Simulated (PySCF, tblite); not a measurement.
**C5H12AsGa: geometry, infrared bands and NMR shifts**

Aim: predict the infrared bands and NMR shifts of C5H12AsGa (`C=[CH][Ga]([AsH2])[CH](C)C`).

Computed with tblite 0.8.0 and PySCF 2.14.0, with density-fitted response routines of our own, on a single molecule in the gas phase. Atoms count from 0, in the outputs and in this text.

## 1. Starting geometry

19 atoms, charge 0, multiplicity 1; geometry from: force field or distance geometry start.

Bonds of the start (Å): C0–C1 1.36, C1–Ga2 1.86, Ga2–As3 2.34, Ga2–C4 2.06, C4–C5 1.50, C4–C6 1.49, C0–H7 1.09, C0–H8 1.09, C1–H9 1.08, As3–H10 1.57, As3–H11 1.56, C4–H12 1.08, C5–H13 1.11, C5–H14 1.10, C5–H15 1.12, C6–H16 1.11, C6–H17 1.12, C6–H18 1.11.

## 2. Geometry optimisation with GFN2-xTB

Job settings and geometry (Å):

```
{"job": {"kind": "relax", "xc": "GFN2-xTB", "basis": "xTB"}, "charge": 0, "multiplicity": 1}
C      2.933300    -1.520400     0.166900
C      1.586800    -1.501000    -0.008500
Ga     0.403800    -0.152600     0.467300
As     1.452000     1.873700    -0.072800
C     -1.554100    -0.378000    -0.129400
C     -1.602500     0.883600    -0.936600
C     -2.161100    -0.271900     1.223600
H      3.459700    -2.417500    -0.171300
H      3.460700    -0.683000     0.618500
H      1.115100    -2.366600    -0.446500
H      2.852100     1.743300    -0.779700
H      1.353200     3.232500     0.689500
H     -1.700300    -1.309700    -0.657400
H     -0.968900     0.748000    -1.841800
H     -2.605500     1.238200    -1.233100
H     -1.124100     1.685300    -0.309200
H     -3.226800    -0.563800     1.247300
H     -1.611500    -0.975500     1.893500
H     -2.071600     0.744700     1.660500
```

Run with:

```
> OMP_NUM_THREADS=1 python probes_run.py task.json out
```

This one command runs all jobs of the session in turn.

The program printed:

```text
step      E/eV     max force
  0    -550.08023    3.472
  1    -550.41226    2.300
  2    -550.71382    1.958
  3    -551.15114    1.741
  4    -551.62414    2.478
  5    -551.85048    1.554
  6    -551.97389    1.010
  7    -552.03359    0.916
  8    -552.12188    1.008
  9    -552.19479    1.088
 10    -552.27200    0.722
 11    -552.32232    0.529
 12    -552.35987    0.371
 13    -552.39251    0.521
 14    -552.41867    0.446
 15    -552.44183    0.374
 16    -552.46639    0.350
 17    -552.49099    0.432
 18    -552.51454    0.453
 19    -552.53584    0.360
 20    -552.55339    0.259
 21    -552.56580    0.245
 22    -552.57490    0.210
 23    -552.58220    0.206
 24    -552.58847    0.200
 25    -552.59422    0.187
 26    -552.59851    0.167
 27    -552.60082    0.097
 28    -552.60224    0.090
 29    -552.60381    0.120
 30    -552.60606    0.149
 31    -552.60923    0.149
 32    -552.61309    0.200
 33    -552.61752    0.231
 34    -552.62312    0.214
 35    -552.62998    0.226
 36    -552.63573    0.190
 37    -552.63883    0.118
 38    -552.64083    0.102
 39    -552.64277    0.108
 40    -552.64487    0.133
 41    -552.64748    0.118
 42    -552.65073    0.154
 43    -552.65396    0.146
 44    -552.65726    0.151
 45    -552.66087    0.135
 46    -552.66440    0.151
 47    -552.66801    0.126
 48    -552.67153    0.141
 49    -552.67444    0.134
 50    -552.67656    0.149
 51    -552.67834    0.117
 52    -552.68034    0.100
 53    -552.68148    0.097
 54    -552.68237    0.078
 55    -552.68295    0.068
 56    -552.68355    0.061
 57    -552.68404    0.052
 58    -552.68443    0.046
 59    -552.68478    0.046
 60    -552.68523    0.060
 61    -552.68574    0.058
 62    -552.68618    0.044
 63    -552.68651    0.046
 64    -552.68679    0.042
 65    -552.68706    0.045
 66    -552.68726    0.034
 67    -552.68740    0.028
 68    -552.68750    0.023
 69    -552.68762    0.030
 70    -552.68779    0.035
 71    -552.68805    0.053
 72    -552.68838    0.064
 73    -552.68878    0.060
 74    -552.68924    0.058
 75    -552.68969    0.053
 76    -552.69006    0.048
 77    -552.69033    0.041
 78    -552.69054    0.034
 79    -552.69069    0.029
 80    -552.69079    0.019
 81    -552.69087    0.024
 82    -552.69094    0.023
 83    -552.69101    0.024
 84    -552.69109    0.022
 85    -552.69119    0.027
 86    -552.69128    0.024
 87    -552.69138    0.030
 88    -552.69152    0.036
 89    -552.69169    0.030
 90    -552.69184    0.028
 91    -552.69195    0.022
 92    -552.69202    0.022
 93    -552.69209    0.027
 94    -552.69218    0.023
 95    -552.69228    0.026
 96    -552.69243    0.038
 97    -552.69267    0.049
 98    -552.69310    0.057
 99    -552.69376    0.067
100    -552.69456    0.074
101    -552.69537    0.072
102    -552.69616    0.059
103    -552.69582    0.168
104    -552.69759    0.097
105    -552.69822    0.071
106    -552.69914    0.062
107    -552.69940    0.043
108    -552.69973    0.037
109    -552.70036    0.038
110    -552.70073    0.043
111    -552.70106    0.051
112    -552.70158    0.059
113    -552.70165    0.109
114    -552.70262    0.079
115    -552.70311    0.069
116    -552.70437    0.103
117    -552.70480    0.033
118    -552.70518    0.033
119    -552.70555    0.083
120    -552.70585    0.024
121    -552.70599    0.021
122    -552.70623    0.036
123    -552.70630    0.016
124    -552.70635    0.015
125    -552.70642    0.015
126    -552.70646    0.013
127    -552.70649    0.015
128    -552.70654    0.019
129    -552.70659    0.020
130    -552.70667    0.022
131    -552.70678    0.024
132    -552.70693    0.025
133    -552.70710    0.030
134    -552.70726    0.035
135    -552.70741    0.036
136    -552.70758    0.033
137    -552.70767    0.066
138    -552.70781    0.050
139    -552.70801    0.024
140    -552.70810    0.022
141    -552.70819    0.017
142    -552.70824    0.013
143    -552.70828    0.011
144    -552.70831    0.010
145    -552.70832    0.008
```

Relaxation path: (not every step is listed)

```
step  energy from step 0 (eV)  largest force (eV/Å)
   0                   0.0000                3.4719
   1                  -0.3320                2.2997
   2                  -0.6336                1.9579
   3                  -1.0709                1.7405
   4                  -1.5439                2.4785
   5                  -1.7702                1.5540
   6                  -1.8937                1.0097
   7                  -1.9534                0.9159
   8                  -2.0417                1.0077
  21                  -2.4856                0.2454
  34                  -2.5429                0.2142
  47                  -2.5878                0.1259
  60                  -2.6050                0.0597
  73                  -2.6085                0.0602
  86                  -2.6110                0.0242
  99                  -2.6135                0.0666
 112                  -2.6214                0.0588
 125                  -2.6262                0.0146
 138                  -2.6276                0.0496
 140                  -2.6279                0.0223
 141                  -2.6280                0.0166
 142                  -2.6280                0.0130
 143                  -2.6280                0.0106
 144                  -2.6281                0.0102
 145                  -2.6281                0.0083
```

Distances of close pairs at the start and the end, largest changes first:

```
   bond  before (Å)  after (Å)  change (Å)
 C1–Ga2       1.856      2.056      +0.200
Ga2–As3       2.344      2.471      +0.127
As3–H10       1.574      1.511      -0.063
As3–H11       1.561      1.510      -0.051
  C4–C6       1.487      1.533      +0.046
 Ga2–C4       2.059      2.100      +0.041
  C4–C5       1.499      1.530      +0.031
 C5–H15       1.125      1.095      -0.030
```

The next job starts from the end point, and lists it.

## 3. Harmonic vibrations with GFN2-xTB

Job settings and geometry (Å):

```
{"job": {"kind": "ir", "xc": "GFN2-xTB", "basis": "xTB"}, "charge": 0, "multiplicity": 1}
C      3.091916    -1.672209     0.046168
C      1.771084    -1.757203     0.165337
Ga     0.685298    -0.053232    -0.213381
As     1.912422     2.066731    -0.542082
C     -1.411825    -0.163699    -0.242798
C     -1.965026     1.076094    -0.947939
C     -1.945355    -0.261045     1.190682
H      3.772790    -2.501363     0.201812
H      3.567108    -0.728588    -0.221542
H      1.340586    -2.722475     0.432643
H      2.631295     1.737345     0.745158
H      0.819123     2.713697     0.274712
H     -1.750976    -1.055136    -0.791482
H     -1.603316     1.123023    -1.979661
H     -3.056784     1.076448    -0.967240
H     -1.639162     1.985176    -0.432597
H     -3.035095    -0.334337     1.203938
H     -1.535406    -1.142180     1.691078
H     -1.658480     0.622202     1.768003
```

The program printed:

```text
mode    cm-1     km/mol
  1     -13.6      0.35
  2      27.3      1.59
  3      47.1      0.47
  4      71.5      1.60
  5      91.5      0.81
  6     114.9      0.06
  7     163.3      4.39
  8     204.0      6.88
  9     205.5      1.79
 10     219.9      0.92
 11     227.0      5.25
 12     253.0     17.58
 13     358.8     17.82
 14     374.0     23.61
 15     441.4     92.82
 16     465.4     64.53
 17     515.8      3.83
 18     541.4      0.51
 19     905.0      5.95
 20     911.1      8.93
 21     927.8      3.29
 22     953.1     13.18
 23     962.6     20.39
 24     981.1      0.38
 25    1003.5    133.22
 26    1022.3     22.64
 27    1106.2      0.64
 28    1151.1     11.29
 29    1203.6     31.64
 30    1213.7     45.35
 31    1297.3      0.67
 32    1398.3      1.71
 33    1401.6      1.23
 34    1409.3      0.85
 35    1480.6      1.21
 36    1492.2      1.76
 37    1497.7      2.83
 38    1503.6      4.24
 39    1616.9      9.77
 40    1832.5    693.11
 41    1847.0    425.92
 42    2848.3     70.94
 43    2937.2     64.97
 44    2938.6     76.98
 45    2943.2      5.15
 46    2948.3     31.30
 47    2951.8     76.62
 48    2960.1     39.50
 49    2969.5     27.47
 50    2972.6    109.49
 51    3013.4    117.03
```

The strongest bands and the atoms that carry them (share of the mass-weighted mode):

```
cm⁻¹  km/mol                       atoms
 441    92.8  C4 37 %, C1 19 %, Ga2 14 %
1004   133.2          H10 48 %, H11 48 %
1832   693.1          H10 54 %, H11 45 %
1847   425.9          H11 54 %, H10 45 %
2939    77.0           H15 67 %, H9 10 %
2952    76.6                    H18 78 %
2973   109.5          H14 75 %, H16 12 %
3013   117.0                     H7 91 %
```

## 4. NMR shieldings: PBE0/pcSseg-1

The job, as its differences from that of step 3:

```diff
@@ -1,2 +1,2 @@
-{"job": {"kind": "ir", "xc": "GFN2-xTB", "basis": "xTB"}, "charge": 0, "multiplicity": 1}
+{"job": {"kind": "nmr", "xc": "PBE0", "basis": "pcSseg-1"}, "charge": 0, "multiplicity": 1}
 C      3.091916    -1.672209     0.046168
```

Level: GIAO PBE0/pcSseg-1 NMR shielding, non-relativistic, gas phase.

The program printed:

```text
coarse grid: 70312 points
cycle   1  E = -4357.0928142986  dE = -1.094e+00  |g| = 1.227e+00  |ddm| = 3.963e+00
cycle   2  E = -4357.0081467605  dE =  8.467e-02  |g| = 1.328e+00  |ddm| = 1.426e+00
cycle   3  E = -4357.2225466079  dE = -2.144e-01  |g| = 1.783e-01  |ddm| = 9.946e-01
cycle   4  E = -4357.2270776707  dE = -4.531e-03  |g| = 4.335e-02  |ddm| = 1.655e-01
cycle   5  E = -4357.2273657037  dE = -2.880e-04  |g| = 1.224e-02  |ddm| = 4.159e-02
cycle   6  E = -4357.2274038605  dE = -3.816e-05  |g| = 2.729e-03  |ddm| = 1.345e-02
cycle   7  E = -4357.2274052853  dE = -1.425e-06  |g| = 8.966e-04  |ddm| = 3.327e-03
final grid: 146872 points
cycle   8  E = -4357.2273596828  dE =  7.503e-08  |g| = 1.231e-03  |ddm| = 2.982e-03
cycle   9  E = -4357.2273593255  dE =  3.573e-07  |g| = 1.778e-03  |ddm| = 3.153e-03
cycle  10  E = -4357.2273600400  dE = -7.145e-07  |g| = 1.453e-04  |ddm| = 1.820e-03
cycle  11  E = -4357.2273600452  dE = -5.213e-09  |g| = 2.761e-05  |ddm| = 1.278e-04
cycle  12  E = -4357.2273600454  dE = -1.892e-10  |g| = 8.496e-06  |ddm| = 2.868e-05
converged SCF energy = -4357.2273600454

GIAO shielding tensors (ppm)
atom      isotropic    diamagn.    paramagn.     s11        s22        s33       span
  0 C       37.481     254.468    -216.987    -85.503     42.002    155.943    241.447
  1 C       24.469     259.950    -235.481    -95.093      2.888    165.611    260.704
  2 Ga    1095.475    2639.452   -1543.977    856.651   1172.256   1257.520    400.869
  3 As    2038.809    2880.391    -841.582   1943.864   2028.877   2143.685    199.821
  4 C      150.518     250.334     -99.817    131.978    152.720    166.855     34.878
  5 C      162.005     247.965     -85.960    148.180    155.673    182.163     33.983
  6 C      166.227     248.298     -82.071    152.045    160.498    186.138     34.093
  7 H       24.639      27.693      -3.055     22.469     23.766     27.681      5.211
  8 H       25.333      32.112      -6.779     21.892     23.167     30.940      9.048
  9 H       24.173      32.192      -8.020     20.904     23.915     27.699      6.794
 10 H       30.181      30.693      -0.512     22.681     25.012     42.849     20.168
 11 H       30.115      31.041      -0.926     22.075     26.141     42.128     20.053
 12 H       29.867      33.178      -3.311     26.630     28.000     34.971      8.341
 13 H       29.997      30.719      -0.723     25.479     28.552     35.960     10.481
 14 H       30.259      29.480       0.779     25.747     27.628     37.401     11.655
 15 H       30.139      31.412      -1.273     25.207     31.125     34.083      8.876
 16 H       30.315      29.651       0.663     26.318     27.096     37.530     11.212
 17 H       29.985      31.286      -1.301     24.642     28.703     36.611     11.968
 18 H       30.632      31.455      -0.823     26.202     30.275     35.418      9.217
```

Run time: 60 s. Hardware: 1 thread of Arm Neoverse V1, shared host; peak memory 1.1 GiB.

Shifts follow as δ = σ(reference) − σ, with reference shieldings (ppm) from runs at the same level and on the same kind of geometry: 1H TMS 31.72, 13C TMS 186.9, 75As AsH3 1989. The references are single molecules in the gas phase. Shifts against hydride references such as AlH4− lie on their own scale. Atoms listed in one row are averaged.

```
                       atoms                          environment  σ (ppm)  δ (ppm)
                          C1                            alkene CH     24.5    162.5
                          C0                 terminal =CH2 carbon     37.5    149.4
                          C4                  sp3 CH bonded to Ga    150.5     36.4
                      C5, C6                        methyl carbon    164.1     22.8
                          H9             hydrogen on an alkene CH    24.17     7.54
                          H7   hydrogen on a terminal =CH2 carbon    24.64     7.08
                          H8   hydrogen on a terminal =CH2 carbon    25.33     6.38
                         H12   hydrogen on an sp3 CH bonded to Ga    29.87     1.85
                    H10, H11  hydrogen on an arsenic bonded to Ga    30.15     1.57
H13, H14, H15, H16, H17, H18          hydrogen on a methyl carbon    30.22     1.50
                         Ga2                 Ga bonded to 2 C, As     1095        –
                         As3            arsenic bonded to Ga, 2 H     2039      -50
```

Charges from the same density, by scheme (e):

```
 atoms  Mulliken    IAO  Hirshfeld  ESP fit
    C0     -0.14  -0.26      -0.10    -0.29
    C1     -0.56  -0.40      -0.18    -0.41
   Ga2      0.93   0.57       0.40     0.48
   As3     -0.38  -0.09      -0.02    -0.25
    C4     -0.66  -0.33      -0.12     0.17
C5, C6     -0.23  -0.40      -0.13    -0.36
```

Mayer bond orders: C0–C1 1.93, C1–Ga2 0.76, Ga2–As3 0.89, Ga2–C4 0.78, C4–C5 1.01, C4–C6 1.02.

## 5. What came out

| quantity | value |
| --- | --- |
| strongest single infrared mode (GFN2-xTB) | 1832 cm⁻¹, 693 km/mol |
| zero-point energy (GFN2-xTB) | 90.0 kcal/mol |
| 13C shifts against TMS (PBE0/pcSseg-1, means over atoms taken as alike) | 162.5, 149.4, 36.4, 22.8 ppm |
| 1H shifts against TMS (PBE0/pcSseg-1, means over atoms taken as alike) | 7.54, 7.08, 6.38, 1.85, 1.57, 1.50 ppm |
| 75As shifts against AsH3 (PBE0/pcSseg-1) | -50 ppm |
| shieldings of Ga (PBE0/pcSseg-1) | Ga2 1095.5 ppm |

What this shows: Over 145 steps the energy fell by 2.628 eV; of the close pairs, C1–Ga2 changed most, 1.856 to 2.056 Å. The lowest mode is slightly imaginary (14i cm⁻¹), a soft motion within the noise of the Hessian, so the minimum is not strictly shown. The strongest single mode, at 1832 cm⁻¹, moves mainly H10 and H11. GFN2-xTB is a fitted tight-binding method: band positions and strengths are rough. Its intensities can rank the bands wrongly. C1 (alkene CH) lies farthest downfield among carbon, at 162.5 ppm; an sp2 carbon of a C=C bond. H9 (hydrogen on an alkene CH) lies farthest downfield among hydrogen, at 7.54 ppm; attached to an sp2 carbon and in the plane of the double bond. At PBE0/pcSseg-1: The largest span, 401 ppm, is at Ga2, where the paramagnetic term is -1544 ppm. Spin-orbit coupling is left out, which matters for shieldings and couplings at and beside the heavy atoms.
